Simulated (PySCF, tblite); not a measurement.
# C5H9BFO2 radical: geometry, infrared bands and EPR parameters

Wanted: the infrared bands and EPR parameters of C5H9BFO2 radical (`C[C@@H]1COBO[C@@H]1[CH]F`), by calculation.

The runs use tblite 0.8.0 and PySCF 2.14.0, with density-fitted response routines of our own; the level of theory stands in each step. All values are computed, except where a source is named. Atoms are numbered from 0 throughout.

## Step 1: The molecule as given

18 atoms, charge 0, multiplicity 2; geometry from: force field or distance geometry start.

Bonds of the start (Å): C0–C1 1.52, C1–C2 1.48, C2–O3 1.39, O3–B4 1.48, B4–O5 1.45, O5–C6 1.42, C6–C7 1.50, C7–F8 1.40, C6–C1 1.49, C0–H9 1.12, C0–H10 1.10, C0–H11 1.11, C1–H12 1.15, C2–H13 1.12, C2–H14 1.10, B4–H15 1.18, C6–H16 1.12, C7–H17 1.12.

## Step 2: Optimising the geometry with GFN2-xTB

What the job is given:

```
{"job": {"kind": "relax", "xc": "GFN2-xTB", "basis": "xTB"}, "charge": 0, "multiplicity": 2}
C      1.883100     0.511800    -0.031100
C      0.607100    -0.178600     0.414100
C      0.238100    -1.340400    -0.432900
O     -0.797400    -2.035300     0.182900
B     -1.865300    -1.125600     0.654600
O     -1.495600     0.071800     1.390900
C     -0.549000     0.754200     0.579200
C     -1.262200     1.106100    -0.693800
F     -1.421200     2.493900    -0.748200
H      1.700500     1.609400     0.042200
H      2.701600     0.189700     0.632500
H      2.151600     0.200100    -1.057300
H      0.850600    -0.587700     1.463600
H      1.109100    -2.041700    -0.420800
H     -0.060900    -1.064700    -1.456600
H     -2.814300    -1.035900    -0.047500
H     -0.265200     1.690000     1.134100
H     -0.719300     0.789100    -1.617500
```

Started as:

```bash
OMP_NUM_THREADS=1 python probes_run.py task.json out
```

This one command runs all jobs of the session in turn.

**Question.** This job is followed by: GFN2-xTB harmonic vibrations, gas phase; UKS B3LYP, pcH-1 on B C F H O, non-relativistic, mean-field spin-orbit, GIAO. Predict these results of the whole session: strongest single infrared mode (GFN2-xTB); zero-point energy (GFN2-xTB); g(iso) (B3LYP); ⟨S²⟩; largest a(iso) (averaged by class); potential on the surface of density 0.002 e/bohr³, 1st and 99th percentile.

As calculated:

```
                                                                  quantity                  value
                                 strongest single infrared mode (GFN2-xTB)  1159 cm⁻¹, 175 km/mol
                                              zero-point energy (GFN2-xTB)          86.5 kcal/mol
                                                            g(iso) (B3LYP)                2.00367
                                                                      ⟨S²⟩     0.754 (exact 0.75)
                                        largest a(iso) (averaged by class)   19F on F8, 170.8 MHz
potential on the surface of density 0.002 e/bohr³, 1st and 99th percentile     -1.26 V and 1.23 V
```

In words: Relaxing lowered the energy by 2.531 eV in 111 steps; the close pair that moved most is O3–B4, from 1.480 to 1.348 Å. All 48 modes are real, so the xTB geometry is a minimum. The strongest single mode, at 1159 cm⁻¹, is spread over several atoms, O5, O3, B4, C2 among them. Unscaled tight-binding wavenumbers are off by several per cent, some by more. Its intensities can rank the bands wrongly. Most of the unpaired spin sits on C7 (0.94 e). The isotropic g lies 1.4 ppt above the free-electron value.

Wall time with 18 atoms in the input: PySCF, 1.7 min, on one thread of Arm Neoverse V1. The hosts were shared with other jobs, which can slow a run.
